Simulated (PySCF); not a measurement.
# CH5GeNO2: NMR shifts at several levels of theory, part 2 of 2

PySCF 2.14.0. Atoms count from 0. Earlier steps stand in the parts before.

## (9) Shielding tensors: wB97X-D/pcSseg-2

The job: settings as JSON, then the geometry in Å.

```
{"job": {"kind": "nmr", "xc": "wB97X-D", "basis": "pcSseg-2", "pop": false}, "charge": 0, "multiplicity": 1}
N     -1.667735     0.875668    -0.466591
Ge    -0.717069    -0.618551    -0.000283
C      1.173441    -0.184028     0.502633
O      1.501473     0.252324     1.574336
O      2.045946    -0.372750    -0.499483
H     -1.330266     1.351878    -1.298998
H     -1.771208     1.558087     0.279995
H     -1.371423    -1.209443     1.254361
H     -0.730944    -1.577223    -1.199981
H      2.918913    -0.096689    -0.166575
```

Level: GIAO wB97X-D/pcSseg-2 NMR shielding, non-relativistic, gas phase.

Output:

```text
coarse grid: 40440 points
cycle   1  E = -2323.2364347348  dE = -5.590e-02  |g| = 1.399e+00  |ddm| = 2.216e+00
cycle   2  E = -2323.0603783265  dE =  1.761e-01  |g| = 1.764e+00  |ddm| = 1.125e+00
cycle   3  E = -2323.4629800602  dE = -4.026e-01  |g| = 2.210e-01  |ddm| = 7.071e-01
cycle   4  E = -2323.4697466968  dE = -6.767e-03  |g| = 1.126e-01  |ddm| = 1.232e-01
cycle   5  E = -2323.4716524730  dE = -1.906e-03  |g| = 1.061e-02  |ddm| = 4.633e-02
cycle   6  E = -2323.4716823713  dE = -2.990e-05  |g| = 3.765e-03  |ddm| = 1.143e-02
cycle   7  E = -2323.4716865562  dE = -4.185e-06  |g| = 1.211e-03  |ddm| = 4.190e-03
final grid: 84520 points
cycle   8  E = -2323.4712238882  dE = -2.226e-06  |g| = 1.102e-03  |ddm| = 3.637e-03
cycle   9  E = -2323.4712239026  dE = -1.442e-08  |g| = 1.243e-03  |ddm| = 1.122e-03
cycle  10  E = -2323.4712241251  dE = -2.224e-07  |g| = 2.074e-04  |ddm| = 5.426e-04
cycle  11  E = -2323.4712241343  dE = -9.271e-09  |g| = 1.101e-04  |ddm| = 1.459e-04
cycle  12  E = -2323.4712241375  dE = -3.127e-09  |g| = 3.434e-05  |ddm| = 1.069e-04
cycle  13  E = -2323.4712241378  dE = -3.583e-10  |g| = 1.120e-05  |ddm| = 3.527e-05
converged SCF energy = -2323.4712241378

GIAO shielding tensors (ppm)
atom      isotropic    diamagn.    paramagn.     s11        s22        s33       span
  0 N      258.880     316.521     -57.641    238.262    263.297    275.081     36.819
  1 Ge    1442.695    2755.707   -1313.012   1394.367   1417.814   1515.903    121.536
  2 C       -8.587     250.746    -259.333   -117.514     18.861     72.893    190.408
  3 O     -152.872     393.622    -546.494   -452.547   -244.603    238.533    691.080
  4 O       93.844     387.702    -293.858    -83.642    124.061    241.113    324.756
  5 H       31.338      31.578      -0.241     23.521     27.324     43.168     19.648
  6 H       31.127      31.358      -0.232     23.362     27.041     42.978     19.616
  7 H       26.759      28.801      -2.042     20.974     22.130     37.173     16.199
  8 H       26.477      28.726      -2.249     20.456     22.044     36.932     16.476
  9 H       25.138      30.156      -5.018     19.285     23.266     32.863     13.579
```

Run time: 91 s. Hardware: 1 thread of Arm Neoverse N1, shared host; peak memory 1.2 GiB.

Key values: δ C2 193.0, N0 1.2, Ge1 -113, O3 479.7, H9 6.22, H7 4.74 ppm (means over like atoms).

## (10) Shielding tensors: LC-wPBE/pcSseg-2

The job, as its differences from that of step 9:

```diff
@@ -1,2 +1,2 @@
-{"job": {"kind": "nmr", "xc": "wB97X-D", "basis": "pcSseg-2", "pop": false}, "charge": 0, "multiplicity": 1}
+{"job": {"kind": "nmr", "xc": "LC-wPBE", "basis": "pcSseg-2", "pop": false}, "charge": 0, "multiplicity": 1}
 N     -1.667735     0.875668    -0.466591
```

With the program's defaults for keys left out, this is: GIAO LC-wPBE/pcSseg-2 NMR shielding, non-relativistic, gas phase.

Output:

```text
coarse grid: 40440 points
cycle   1  E = -2322.8244706575  dE = -5.218e-02  |g| = 1.486e+00  |ddm| = 2.217e+00
cycle   2  E = -2322.7178830460  dE =  1.066e-01  |g| = 1.746e+00  |ddm| = 1.054e+00
cycle   3  E = -2323.0651867104  dE = -3.473e-01  |g| = 1.783e-01  |ddm| = 6.233e-01
cycle   4  E = -2323.0692505489  dE = -4.064e-03  |g| = 1.016e-01  |ddm| = 9.981e-02
cycle   5  E = -2323.0708349482  dE = -1.584e-03  |g| = 1.134e-02  |ddm| = 4.282e-02
cycle   6  E = -2323.0708761967  dE = -4.125e-05  |g| = 5.258e-03  |ddm| = 1.332e-02
cycle   7  E = -2323.0708824669  dE = -6.270e-06  |g| = 2.137e-03  |ddm| = 4.460e-03
final grid: 84520 points
cycle   8  E = -2323.0709191993  dE = -8.213e-07  |g| = 2.086e-03  |ddm| = 2.355e-03
cycle   9  E = -2323.0709191200  dE =  7.931e-08  |g| = 2.431e-03  |ddm| = 1.338e-03
cycle  10  E = -2323.0709197526  dE = -6.326e-07  |g| = 1.585e-04  |ddm| = 6.639e-04
cycle  11  E = -2323.0709197696  dE = -1.700e-08  |g| = 1.652e-04  |ddm| = 2.573e-04
cycle  12  E = -2323.0709197774  dE = -7.838e-09  |g| = 2.265e-05  |ddm| = 1.967e-04
cycle  13  E = -2323.0709197775  dE = -1.255e-10  |g| = 9.698e-06  |ddm| = 1.884e-05
converged SCF energy = -2323.0709197775

GIAO shielding tensors (ppm)
atom      isotropic    diamagn.    paramagn.     s11        s22        s33       span
  0 N      266.252     315.526     -49.274    244.893    269.162    284.703     39.810
  1 Ge    1449.452    2756.007   -1306.555   1403.034   1428.089   1517.235    114.202
  2 C       -9.446     249.526    -258.972   -121.126     16.401     76.386    197.511
  3 O     -147.830     393.736    -541.567   -456.761   -239.591    252.861    709.622
  4 O      102.722     387.158    -284.436    -75.576    133.741    250.002    325.578
  5 H       31.346      31.460      -0.114     23.305     27.186     43.548     20.243
  6 H       31.151      31.264      -0.113     23.153     26.904     43.395     20.242
  7 H       26.742      28.931      -2.190     20.899     22.023     37.303     16.403
  8 H       26.485      28.840      -2.355     20.425     21.969     37.062     16.638
  9 H       24.995      30.027      -5.032     19.098     22.865     33.022     13.924
```

Wall time 1.7 min (1 thread of Arm Neoverse N1, shared host); peak memory 1.2 GiB.

This run: δ C2 197.7, N0 -2.2, Ge1 -102, O3 480.5, H9 6.32, H7 4.70 ppm (means over like atoms).

## (11) NMR shieldings: PBE0/STO-3G

The job, as its differences from that of step 10:

```diff
@@ -1,2 +1,2 @@
-{"job": {"kind": "nmr", "xc": "LC-wPBE", "basis": "pcSseg-2", "pop": false}, "charge": 0, "multiplicity": 1}
+{"job": {"kind": "nmr", "xc": "PBE0", "basis": "STO-3G", "pop": true}, "charge": 0, "multiplicity": 1}
 N     -1.667735     0.875668    -0.466591
```

Method: GIAO PBE0/STO-3G NMR shielding, non-relativistic, gas phase.

Output:

```text
coarse grid: 40440 points
cycle   1  E = -2295.3935537964  dE = -1.466e+00  |g| = 8.120e-01  |ddm| = 4.076e+00
cycle   2  E = -2295.2764264205  dE =  1.171e-01  |g| = 1.127e+00  |ddm| = 2.363e+00
cycle   3  E = -2295.5852603869  dE = -3.088e-01  |g| = 3.304e-01  |ddm| = 1.505e+00
cycle   4  E = -2295.6165812000  dE = -3.132e-02  |g| = 7.682e-02  |ddm| = 5.026e-01
cycle   5  E = -2295.6184365068  dE = -1.855e-03  |g| = 1.343e-02  |ddm| = 1.095e-01
cycle   6  E = -2295.6184916472  dE = -5.514e-05  |g| = 1.786e-03  |ddm| = 2.063e-02
cycle   7  E = -2295.6184928764  dE = -1.229e-06  |g| = 3.482e-04  |ddm| = 3.829e-03
final grid: 84520 points
cycle   8  E = -2295.6185012506  dE =  4.087e-08  |g| = 5.456e-04  |ddm| = 1.257e-03
cycle   9  E = -2295.6185009668  dE =  2.838e-07  |g| = 1.145e-03  |ddm| = 1.999e-03
cycle  10  E = -2295.6185013396  dE = -3.728e-07  |g| = 4.610e-05  |ddm| = 1.332e-03
cycle  11  E = -2295.6185013403  dE = -7.362e-10  |g| = 8.380e-06  |ddm| = 8.083e-05
converged SCF energy = -2295.6185013403

GIAO shielding tensors (ppm)
atom      isotropic    diamagn.    paramagn.     s11        s22        s33       span
  0 N      338.637     307.800      30.836    293.818    315.559    406.533    112.715
  1 Ge    2062.816    2730.270    -667.453   1940.093   1998.305   2250.051    309.958
  2 C      110.002     259.996    -149.995     25.188    151.841    152.976    127.789
  3 O     -104.363     385.307    -489.670   -521.226   -175.108    383.246    904.473
  4 O      199.591     377.757    -178.166     47.231    266.701    284.842    237.611
  5 H       34.149      30.442       3.707     24.067     30.871     47.511     23.444
  6 H       34.051      30.452       3.598     23.963     30.597     47.592     23.629
  7 H       29.888      31.221      -1.333     24.090     25.524     40.049     15.958
  8 H       29.714      31.094      -1.380     23.754     25.419     39.969     16.215
  9 H       26.729      29.303      -2.573     19.534     26.074     34.581     15.046
```

Wall time 6.5 s (1 thread of Arm Neoverse N1, shared host); peak memory 0.35 GiB.

In short: δ C2 124.7, N0 -43.9, Ge1 -11, O3 446.1, H9 5.88, H7 2.80 ppm (means over like atoms).

## (12) NMR shieldings: PBE0/6-31G

The job, as its differences from that of step 11:

```diff
@@ -1,2 +1,2 @@
-{"job": {"kind": "nmr", "xc": "PBE0", "basis": "STO-3G", "pop": true}, "charge": 0, "multiplicity": 1}
+{"job": {"kind": "nmr", "xc": "PBE0", "basis": "6-31G", "pop": true}, "charge": 0, "multiplicity": 1}
 N     -1.667735     0.875668    -0.466591
```

Level: GIAO PBE0/6-31G NMR shielding, non-relativistic, gas phase.

Output:

```text
coarse grid: 40440 points
cycle   1  E = -2322.1558540831  dE =  1.735e-01  |g| = 9.463e-01  |ddm| = 3.199e+00
cycle   2  E = -2321.6745362496  dE =  4.813e-01  |g| = 1.812e+00  |ddm| = 2.385e+00
cycle   3  E = -2322.3231692351  dE = -6.486e-01  |g| = 3.430e-01  |ddm| = 1.765e+00
cycle   4  E = -2322.3454130311  dE = -2.224e-02  |g| = 8.085e-02  |ddm| = 3.315e-01
cycle   5  E = -2322.3465969397  dE = -1.184e-03  |g| = 1.830e-02  |ddm| = 7.292e-02
cycle   6  E = -2322.3466853730  dE = -8.843e-05  |g| = 4.582e-03  |ddm| = 2.486e-02
cycle   7  E = -2322.3466895621  dE = -4.189e-06  |g| = 1.765e-03  |ddm| = 5.848e-03
final grid: 84520 points
cycle   8  E = -2322.3466987817  dE =  1.131e-06  |g| = 2.943e-03  |ddm| = 4.210e-03
cycle   9  E = -2322.3466947230  dE =  4.059e-06  |g| = 5.320e-03  |ddm| = 6.754e-03
cycle  10  E = -2322.3467005346  dE = -5.812e-06  |g| = 7.303e-04  |ddm| = 4.583e-03
cycle  11  E = -2322.3467006428  dE = -1.083e-07  |g| = 5.478e-05  |ddm| = 5.994e-04
cycle  12  E = -2322.3467006434  dE = -6.116e-10  |g| = 7.242e-06  |ddm| = 5.735e-05
converged SCF energy = -2322.3467006434

GIAO shielding tensors (ppm)
atom      isotropic    diamagn.    paramagn.     s11        s22        s33       span
  0 N      264.972     321.434     -56.462    243.779    269.519    281.619     37.840
  1 Ge    1761.060    2747.062    -986.002   1717.449   1772.893   1792.838     75.389
  2 C       22.493     254.506    -232.012    -81.056     47.321    101.215    182.271
  3 O     -149.807     396.443    -546.250   -443.183   -252.498    246.258    689.441
  4 O      101.502     393.169    -291.667    -80.892    138.714    246.683    327.575
  5 H       33.111      30.259       2.852     24.609     29.341     45.384     20.775
  6 H       32.906      30.244       2.662     24.461     28.993     45.263     20.802
  7 H       27.480      28.763      -1.283     21.181     23.060     38.199     17.018
  8 H       27.186      28.450      -1.264     20.671     22.943     37.944     17.273
  9 H       26.926      30.733      -3.807     19.929     26.599     34.249     14.321
```

Run time: 12 s. Hardware: 1 thread of Arm Neoverse N1, shared host; peak memory 0.43 GiB.

Key values: δ C2 177.0, N0 -4.3, Ge1 -65, O3 468.3, H9 5.69, H7 5.28 ppm (means over like atoms).

## (13) Run by run: NMR shifts

Shifts (ppm) of some atoms, chosen among heavy atoms and hydrogens apart, means over like atoms, with basis size and wall time:

```
               run     C2    H7     H5     N0   Ge1     O3     O4  functions     time
     PBE0/pcSseg-2  191.3  4.81   0.11    3.1  -113  478.4  236.3        277     68 s
 mPW1PW91/pcSseg-2  191.6  4.80   0.12    3.1  -113  479.0  235.6        277     68 s
     WP04/pcSseg-2  194.7  4.31   0.31    5.5  -124  467.5  229.5        277     68 s
    B97-2/pcSseg-2  187.7  4.76   0.12    3.6  -116  465.1  231.6        277     69 s
BHandHLYP/pcSseg-2  195.6  4.63   0.18   -0.6  -114  481.9  224.2        277     71 s
CAM-B3LYP/pcSseg-2  195.9  4.80   0.16    3.4  -114  480.8  234.9        277     97 s
  wB97X-D/pcSseg-2  193.0  4.74   0.12    1.2  -113  479.7  233.0        277     91 s
  LC-wPBE/pcSseg-2  197.7  4.70   0.07   -2.2  -102  480.5  229.9        277  1.7 min
       PBE0/STO-3G  124.7  2.80  -1.50  -43.9   -11  446.1  142.1         43    6.5 s
        PBE0/6-31G  177.0  5.28  -0.40   -4.3   -65  468.3  217.0         73     12 s
```

## (14) Outcome

The summary covers parts 1 to 2.

| quantity | value |
| --- | --- |
| point group | C1 |
| rotational constants (main isotopes) | 6.03, 1.96, 1.88 GHz |
| ¹³C shifts against TMS (PBE0/pcSseg-2) | 191.3 ppm |
| ¹H shifts against TMS (PBE0/pcSseg-2, means over atoms taken as alike) | 6.17, 4.81, 0.11 ppm |
| ¹⁵N shifts against NH3 (PBE0/pcSseg-2) | 3.1 ppm |
| ⁷³Ge shifts against GeMe4 (PBE0/pcSseg-2) | -113 ppm |
| ¹⁷O shifts against H2O (PBE0/pcSseg-2) | 478.4, 236.3 ppm |
| range of the shift of Ge1 | -124 to -11 ppm |
| property runs in this session | 10, of which 0 failed and 1 gave unsound results |

Single values in the summary come from the first run of each kind that ended normally (PBE0/pcSseg-2), which need not be the best level. The optimisation took 9 steps and gained 0.172 eV; among the close pairs (by a distance rule), Ge1–H8 changed most, from 1.476 to 1.536 Å. No frequency check was run at this level, so the end point may be a saddle. At PBE0/pcSseg-2: The widest tensor belongs to O3: span 669 ppm, with a paramagnetic part of -545 ppm. In ppm, Ge1 moves most: its shift spreads over 114 ppm, from -124 (WP04/pcSseg-2) to -11 (PBE0/STO-3G). A minimal basis is unusable for shieldings, so that end is no result. Spin-orbit coupling is left out, which matters for shieldings and couplings at and beside the heavy atoms.
